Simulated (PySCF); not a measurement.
# CH₈BNSi: runs on many settings

Which settings matter for CH₈BNSi (`NBC[SiH3]`)?

Programs: PySCF 2.14.0, with density-fitted response routines of our own. Each step states its level of theory. These are calculated values for one molecule in the gas phase, unless marked as measured. Atoms are numbered from 0 throughout.

## 1. The starting structure

12 atoms, charge 0, multiplicity 1; geometry from: GFN2-xTB.

Bonds of the start (Å): N0–B1 1.38, B1–C2 1.58, C2–Si3 1.90, N0–H4 1.01, N0–H5 1.01, B1–H6 1.17, C2–H7 1.09, C2–H8 1.09, Si3–H9 1.47, Si3–H10 1.47, Si3–H11 1.47.

## 2. Shielding tensors: PBE0/pcSseg-1

What the job is given:

```
{"job": {"kind": "nmr", "xc": "PBE0", "basis": "pcSseg-1"}, "charge": 0, "multiplicity": 1}
N      1.930159     0.494629    -0.197331
B      1.024153    -0.117558     0.651499
C     -0.215012    -0.881492     0.048846
Si    -1.696135     0.283739    -0.197469
H      2.726238     1.026250     0.111252
H      1.846945     0.469088    -1.200431
H      1.195321    -0.024469     1.809160
H      0.019901    -1.324364    -0.920989
H     -0.538995    -1.696973     0.695902
H     -2.795734    -0.456286    -0.831099
H     -1.331602     1.402363    -1.076793
H     -2.164040     0.824385     1.081425
```

Level: GIAO PBE0/pcSseg-1 NMR shielding, non-relativistic, gas phase.

Run with:

```
$ OMP_NUM_THREADS=1 python probes_run.py task.json out
```

One launch serves the whole session: the jobs run in the order shown.

The log of the run:

```text
coarse grid: 9824 points
cycle   1  E = -411.6879964997  dE =  1.037e-01  |g| = 4.505e-01  |ddm| = 2.857e+00
cycle   2  E = -411.6707532200  dE =  1.724e-02  |g| = 5.274e-01  |ddm| = 7.939e-01
cycle   3  E = -411.7387692912  dE = -6.802e-02  |g| = 4.010e-02  |ddm| = 4.532e-01
cycle   4  E = -411.7390869037  dE = -3.176e-04  |g| = 2.005e-02  |ddm| = 4.386e-02
cycle   5  E = -411.7391780722  dE = -9.117e-05  |g| = 5.520e-03  |ddm| = 1.739e-02
cycle   6  E = -411.7391852217  dE = -7.149e-06  |g| = 1.300e-03  |ddm| = 5.082e-03
final grid: 88312 points
cycle   7  E = -411.7572817254  dE = -1.855e-05  |g| = 6.982e-03  |ddm| = 1.570e-02
cycle   8  E = -411.7572750535  dE =  6.672e-06  |g| = 8.853e-03  |ddm| = 1.212e-02
cycle   9  E = -411.7572934564  dE = -1.840e-05  |g| = 4.077e-04  |ddm| = 6.421e-03
cycle  10  E = -411.7572934852  dE = -2.881e-08  |g| = 2.126e-04  |ddm| = 4.300e-04
cycle  11  E = -411.7572934954  dE = -1.020e-08  |g| = 3.528e-05  |ddm| = 1.665e-04
cycle  12  E = -411.7572934956  dE = -2.693e-10  |g| = 8.476e-06  |ddm| = 3.535e-05
converged SCF energy = -411.7572934956

GIAO shielding tensors (ppm)
atom      isotropic    diamagn.    paramagn.     s11        s22        s33       span
  0 N      154.414     317.195    -162.780     57.857    198.014    207.371    149.514
  1 B       60.222     194.504    -134.282     14.479     45.675    120.513    106.034
  2 C      183.856     256.186     -72.330    173.874    178.402    199.292     25.419
  3 Si     423.598     879.943    -456.345    386.037    414.487    470.270     84.233
  4 H       27.529      29.607      -2.078     23.008     23.952     35.626     12.619
  5 H       27.835      32.257      -4.422     23.433     26.568     33.504     10.071
  6 H       26.649      30.497      -3.848     25.328     26.252     28.367      3.039
  7 H       31.559      32.954      -1.395     27.818     29.325     37.536      9.718
  8 H       31.186      31.433      -0.247     27.394     28.153     38.011     10.617
  9 H       27.623      28.914      -1.292     24.472     25.268     33.128      8.657
 10 H       27.994      29.739      -1.745     24.523     26.764     32.695      8.172
 11 H       27.802      29.237      -1.435     24.638     25.836     32.933      8.295
```

Run time: 12 s. Hardware: 1 thread of Arm Neoverse V1, shared host.

The references, computed at this level on geometries of the same kind, shield at (ppm): ¹H TMS 31.72, ¹³C TMS 186.9, ²⁹Si TMS 349.2, ¹⁵N NH3 267.7, ¹¹B BF3·OEt2 100.1. Their shielding less the atom's gives the shift. The references are single molecules in the gas phase, so shifts against H2O, NH3, PH3, H3PO4 or CFCl3 are not on the usual liquid scales and can be off by tens of ppm. Atoms listed in one row are averaged.

```csv
atoms,environment,σ (ppm),δ (ppm),δ scaled to CDCl3
C2,sp3 CH2 bonded to B and Si,183.9,3.1,1.1
H6,"hydrogen on a boron bonded to C, N",26.65,5.07,–
"H4, H5",hydrogen on a nitrogen bonded to B,27.68,4.04,–
"H9, H10, H11",hydrogen on a silicon bonded to C,27.81,3.91,–
"H7, H8",hydrogen on an sp3 CH2 bonded to B and Si,31.37,0.34,0.43
N0,"nitrogen bonded to B, 2 H",154.4,113.3,–
B1,"boron bonded to C, N, H",60.2,39.8,–
Si3,"silicon bonded to C, 3 H",423.6,-74.4,–
```

The scaled column applies a straight-line fit of computed shieldings to shifts measured in CDCl3 (root-mean-square error 0.16 ppm for H, 1.9 ppm for C).

The run also stored atomic charges by several schemes (e):

```csv
atoms,Mulliken,IAO,Hirshfeld,ESP fit
N0,-0.44,-0.53,-0.23,-0.94
B1,0.28,0.12,0.12,0.44
C2,-0.74,-0.68,-0.23,-0.54
Si3,0.47,0.62,0.31,0.48
```

Mayer bond orders: N0–B1 1.38, B1–C2 0.98, C2–Si3 0.93.

Orbitals, density, ELF and potential are computed afterwards from the orbital file.

Frontier orbitals at PBE0/pcSseg-1, with the share of their density that lies nearest to each atom:

```csv
orbital,energy (eV),lies on
HOMO,-8.09,N0 41 %; C2 17 %; Si3 8 %
LUMO,0.49,B1 38 %; H6 14 %; N0 12 %
```

ELF in a plane through or near 5 of the atoms.

Ten even steps from ' ' (0.00) to '@' (1.00):
```
                                                        
                                                        
                                                        
                                                        
                  ::..      ..++++..                    
                ::++++::..  --####--                    
                ::**##++--::--**++..                    
                ::++++--==**======::..                  
              ..--==..**..%%****##++::::::::::          
          ::====++##--::..%%##%%%%..  ::****++--        
        ++@@@@@@**==%%**----==++..##**..%%@@%%**..      
        **@@@@@@%%**%%**::  ..--::==**..##%%##++..      
        --%%%%%%**####==..  ::%%@@##==--======::        
          ::--::::--==::    **@@@@@@@@**....            
                  ....      %%@@@@@@@@##..              
                            %%@@@@@@@@##                
                            ::##%%%%**::                
                                ....                    
                                                        
                                                        
```
The map spans 11.0 Å across and 8.8 Å up, centred on the molecule. Atoms in the plane (x, y in Å): N0 (-2.0, -0.4), B1 (-1.0, 0.6), Si3 (1.7, -0.4), H4 (-2.8, -0.6), H10 (1.3, -1.8).

log10 of the density (e/Å³) in the same plane.

Ten even steps from '0' (-4.0) to '9' (1.8):
```
0000000000000000000000000000
0000000000000000000000000000
0000000000110011000000000000
0000000111222222211000000000
0000001223333334332100000000
0000012234444445443211100000
0000012345555555543322210000
0000123445666666554433221100
0000234456787666655544332100
0001345567786666666555432200
0012356777765556699765542210
0012356777755455688665432210
0001345666654445666554432100
0000234455543346676544321100
0000123334333345665433211000
0000001222222234555432110000
0000000000001223333221000000
0000000000000112222110000000
0000000000000001111000000000
0000000000000000000000000000
```
The map spans 11.0 Å across and 8.8 Å up, centred on the molecule. Atoms in the plane (x, y in Å): N0 (-2.0, -0.4), B1 (-1.0, 0.6), Si3 (1.7, -0.4), H4 (-2.8, -0.6), H10 (1.3, -1.8).

On the surface of density 0.002 e/bohr³ the electrostatic potential runs from -0.47 V near N0 to 1.70 V near H4.

## 3. TDDFT and polarisability: PBE0/def2-SVPD

Settings changed since step 2:

```diff
@@ -1,2 +1,2 @@
-{"job": {"kind": "nmr", "xc": "PBE0", "basis": "pcSseg-1"}, "charge": 0, "multiplicity": 1}
+{"job": {"kind": "uv", "xc": "PBE0", "basis": "def2-SVPD", "nstates": 6, "ntriplets": 2}, "charge": 0, "multiplicity": 1}
 N      1.930159     0.494629    -0.197331
```

With the program's defaults for keys left out, this is: TDDFT PBE0/def2-SVPD, vertical, gas phase, core orbitals frozen in the response.

The log of the run:

```text
coarse grid: 9824 points
cycle   1  E = -411.5154856849  dE =  7.535e-02  |g| = 4.357e-01  |ddm| = 4.083e+00
cycle   2  E = -411.4957854094  dE =  1.970e-02  |g| = 5.190e-01  |ddm| = 1.044e+00
cycle   3  E = -411.5646028871  dE = -6.882e-02  |g| = 3.887e-02  |ddm| = 5.423e-01
cycle   4  E = -411.5649095738  dE = -3.067e-04  |g| = 2.103e-02  |ddm| = 6.888e-02
cycle   5  E = -411.5650145994  dE = -1.050e-04  |g| = 4.970e-03  |ddm| = 2.613e-02
cycle   6  E = -411.5650210476  dE = -6.448e-06  |g| = 1.171e-03  |ddm| = 6.941e-03
final grid: 88312 points
cycle   7  E = -411.6133154967  dE = -1.657e-05  |g| = 6.808e-03  |ddm| = 5.750e-02
cycle   8  E = -411.6133082835  dE =  7.213e-06  |g| = 8.782e-03  |ddm| = 1.509e-02
cycle   9  E = -411.6133271386  dE = -1.886e-05  |g| = 3.829e-04  |ddm| = 8.200e-03
cycle  10  E = -411.6133271684  dE = -2.980e-08  |g| = 1.784e-04  |ddm| = 5.881e-04
cycle  11  E = -411.6133271760  dE = -7.587e-09  |g| = 2.493e-05  |ddm| = 2.092e-04
cycle  12  E = -411.6133271761  dE = -1.853e-10  |g| = 6.263e-06  |ddm| = 5.075e-05
converged SCF energy = -411.6133271761

Static polarisability (au): isotropic 63.867, principal 56.986 60.303 74.311

Singlet excitations
state   eV       nm        f      main configurations
  1   7.1694    172.9   0.09956   H->L 0.59, H-1->L 0.32
  2   7.2905    170.1   0.00492   H->L+1 0.89
  3   7.6289    162.5   0.12976   H-1->L 0.55, H->L 0.31
  4   7.8910    157.1   0.01609   H-1->L+1 0.75, H->L+2 0.15
  5   8.1348    152.4   0.02860   H->L+2 0.78, H-1->L+1 0.16
  6   8.2763    149.8   0.05923   H->L+3 0.85

Triplet excitations (Tamm-Dancoff, eV): 6.1121 6.6499
```

Wall time 14 s (1 thread of Arm Neoverse V1, shared host).

The orbitals next to the gap, with their largest atomic shares:

```csv
orbital,eV,atoms
HOMO−3,-9.39,"Si3 31 %, H11 28 %, C2 14 %"
HOMO−2,-9.26,"Si3 34 %, H10 31 %, C2 13 %"
HOMO−1,-8.66,"B1 24 %, C2 21 %, N0 19 %"
HOMO,-8.12,"N0 40 %, C2 19 %, Si3 12 %"
LUMO,0.25,"B1 31 %, Si3 18 %, N0 15 %"
LUMO+1,0.42,"B1 36 %, Si3 13 %, H4 9 %"
LUMO+2,1.14,"Si3 25 %, B1 14 %, H4 14 %"
```

With each of the 6 states as a Gaussian band of 0.4 eV half-width at 1/e, the curve within the window shown has maxima at 165 nm (ε 7,400) L/(mol cm). Beyond the last state computed it falls off for lack of states. The curve at chosen wavelengths:

nm, ε (L/mol/cm) and a bar:
```
      145       1763 ######
      147       2703 ##########
      149       3598 ##############
      150       3979 ###############
      152       4588 ##################
      154       5070 ####################
      156       5562 ######################
      157       5836 #######################
      159       6415 ##########################
      161       6934 ############################
      163       7266 ##############################
      164       7340 ##############################
      166       7306 ##############################
      168       7063 #############################
      170       6657 ###########################
      171       6399 ##########################
      173       5776 #######################
      175       5024 ####################
      177       4178 ################
      178       3740 ##############
      180       2879 ###########
      182       2100 #######
      184       1450 ####
      185       1181 ###
      187        753 #
      189        457
```

Leading natural transition orbitals of singlet state 3: the hole lies on N0 33 %; C2 16 %; H6, H7 about 9 % each; the particle on B1 36 %; H6 16 %; N0 8 %.

Leading natural transition orbitals of singlet state 1: the hole lies on C2 29 %; H6 18 %; B1 16 %; the particle on B1 39 %; H6 16 %; N0 9 %.

Further results of this job:

```csv
property,computed
dipole moment (D),1.75
polarisability (Å³),9.46
HOMO–LUMO gap (eV),8.37
−ε(HOMO) (eV),8.12
```

## 4. Shielding tensors: PW91/def2-TZVPP

What the job is given:

```
{"job": {"kind": "nmr", "xc": "PW91", "basis": "def2-TZVPP", "pop": false, "scf": {"conv": 0.1, "max_cycle": 97}}, "charge": 0, "multiplicity": 1}
N      2.123175     0.544092    -0.217064
B      1.126568    -0.129314     0.716649
C     -0.236513    -0.969641     0.053731
Si    -1.865748     0.312113    -0.217216
H      2.998862     1.128875     0.122377
H      2.031640     0.515997    -1.320474
H      1.314853    -0.026916     1.990076
H      0.021891    -1.456800    -1.013088
H     -0.592895    -1.866670     0.765492
H     -3.075307    -0.501915    -0.914209
H     -1.464762     1.542599    -1.184472
H     -2.380444     0.906824     1.189568
```

Level: GIAO PW91/def2-TZVPP NMR shielding, non-relativistic, gas phase.

The log of the run:

```text
final grid: 88312 points
cycle   1  E = -411.9112703609  dE = -4.893e-01  |g| = 4.939e-01  |ddm| = 2.277e+00
cycle   2  E = -411.7270163985  dE =  1.843e-01  |g| = 9.596e-01  |ddm| = 1.167e+00
cycle   3  E = -411.9705141981  dE = -2.435e-01  |g| = 1.136e-01  |ddm| = 8.320e-01
cycle   4  E = -411.9726734113  dE = -2.159e-03  |g| = 7.430e-02  |ddm| = 1.151e-01
converged SCF energy = -411.9726734113

GIAO shielding tensors (ppm)
atom      isotropic    diamagn.    paramagn.     s11        s22        s33       span
  0 N       99.135     311.237    -212.103     -5.067    149.190    153.281    158.348
  1 B       51.116     195.745    -144.629     13.376     33.710    106.262     92.886
  2 C      165.034     241.728     -76.694    157.555    167.072    170.477     12.922
  3 Si     355.475     876.706    -521.231    318.503    341.924    405.998     87.495
  4 H       24.109      26.004      -1.895     19.675     22.347     30.305     10.630
  5 H       24.898      28.741      -3.843     21.674     23.854     29.167      7.492
  6 H       24.718      28.382      -3.664     23.596     24.603     25.955      2.359
  7 H       27.532      27.763      -0.231     25.219     26.857     30.521      5.302
  8 H       27.805      26.386       1.419     25.751     26.338     31.325      5.573
  9 H       25.215      26.597      -1.382     22.873     23.427     29.345      6.472
 10 H       25.482      28.050      -2.568     23.006     24.530     28.910      5.904
 11 H       25.403      27.322      -1.918     23.150     23.801     29.259      6.109
```

It took 17 s on 1 thread of Arm Neoverse V1, shared host; peak memory 0.67 GiB.

It converged, yet the result is unsound: all coordinates were scaled by 1.1; the SCF threshold of 0.1 Eh is far too loose. Its HOMO lies at -6.53 eV, against -8.09 eV in step 2 (PBE0/pcSseg-1), a different level, so the two don't compare directly.

## 5. Shielding tensors: TPSS/pcseg-1

What the job is given:

```
{"job": {"kind": "nmr", "xc": "TPSS", "basis": "pcseg-1", "pop": true, "gauge": [0, 0, 0], "scf": {"max_cycle": 69}}, "charge": 0, "multiplicity": 1}
N      1.930159     0.494629    -0.197331
B      1.024153    -0.117558     0.651499
C     -0.215012    -0.881492     0.048846
Si    -1.696135     0.283739    -0.197469
H      2.726238     1.026250     0.111252
H      1.846945     0.469088    -1.200431
H      1.195321    -0.024469     1.809160
H      0.019901    -1.324364    -0.920989
H     -0.538995    -1.696973     0.695902
H     -2.795734    -0.456286    -0.831099
H     -1.331602     1.402363    -1.076793
H     -2.164040     0.824385     1.081425
```

With the program's defaults for keys left out, this is: common gauge origin TPSS/pcseg-1 NMR shielding, non-relativistic, gas phase.

The log of the run:

```text
final grid: 88312 points
cycle   1  E = -412.0012050104  dE =  2.293e-02  |g| = 5.287e-01  |ddm| = 3.219e+00
cycle   2  E = -411.9137596855  dE =  8.745e-02  |g| = 7.747e-01  |ddm| = 1.348e+00
cycle   3  E = -412.0744554475  dE = -1.607e-01  |g| = 6.881e-02  |ddm| = 8.919e-01
cycle   4  E = -412.0755409631  dE = -1.086e-03  |g| = 3.897e-02  |ddm| = 1.076e-01
cycle   5  E = -412.0759099081  dE = -3.689e-04  |g| = 1.099e-02  |ddm| = 4.196e-02
cycle   6  E = -412.0759401975  dE = -3.029e-05  |g| = 2.817e-03  |ddm| = 1.221e-02
cycle   7  E = -412.0759424682  dE = -2.271e-06  |g| = 3.438e-04  |ddm| = 3.366e-03
cycle   8  E = -412.0759425041  dE = -3.582e-08  |g| = 8.043e-05  |ddm| = 5.737e-04
cycle   9  E = -412.0759425063  dE = -2.290e-09  |g| = 1.552e-05  |ddm| = 1.530e-04
cycle  10  E = -412.0759425064  dE = -9.186e-11  |g| = 2.578e-06  |ddm| = 3.052e-05
converged SCF energy = -412.0759425064

GIAO shielding tensors (ppm)
atom      isotropic    diamagn.    paramagn.     s11        s22        s33       span
  0 N      181.638     386.251    -204.614     85.402    208.795    250.716    165.314
  1 B      114.863     332.929    -218.066     68.059     98.612    177.917    109.859
  2 C      258.193     398.223    -140.029    211.664    276.874    286.042     74.378
  3 Si     383.102     931.894    -548.793    342.661    373.401    433.243     90.582
  4 H       -5.885     -80.374      74.489    -37.569    -25.432     45.346     82.914
  5 H       40.742      52.753     -12.011     -0.537     39.622     83.142     83.678
  6 H       35.977      39.433      -3.456     11.737     37.372     58.820     47.083
  7 H       58.421      74.822     -16.401     27.753     59.709     87.800     60.047
  8 H       43.672      37.421       6.251      9.915     43.635     77.466     67.551
  9 H      -22.545     -38.539      15.994    -69.967    -51.295     53.626    123.593
 10 H       39.812      56.514     -16.701    -19.739     40.930     98.246    117.986
 11 H       12.487      14.384      -1.897    -40.866     -0.582     78.908    119.775
```

Run time: 11 s. Hardware: 1 thread of Arm Neoverse V1, shared host.

It converged, yet the result is unsound: a common gauge origin replaces GIAOs, so the shieldings depend on where the origin lies. Its shieldings differ from those of step 2 (PBE0/pcSseg-1) by up to 74 ppm (C2).

[end of part 1 of 2]
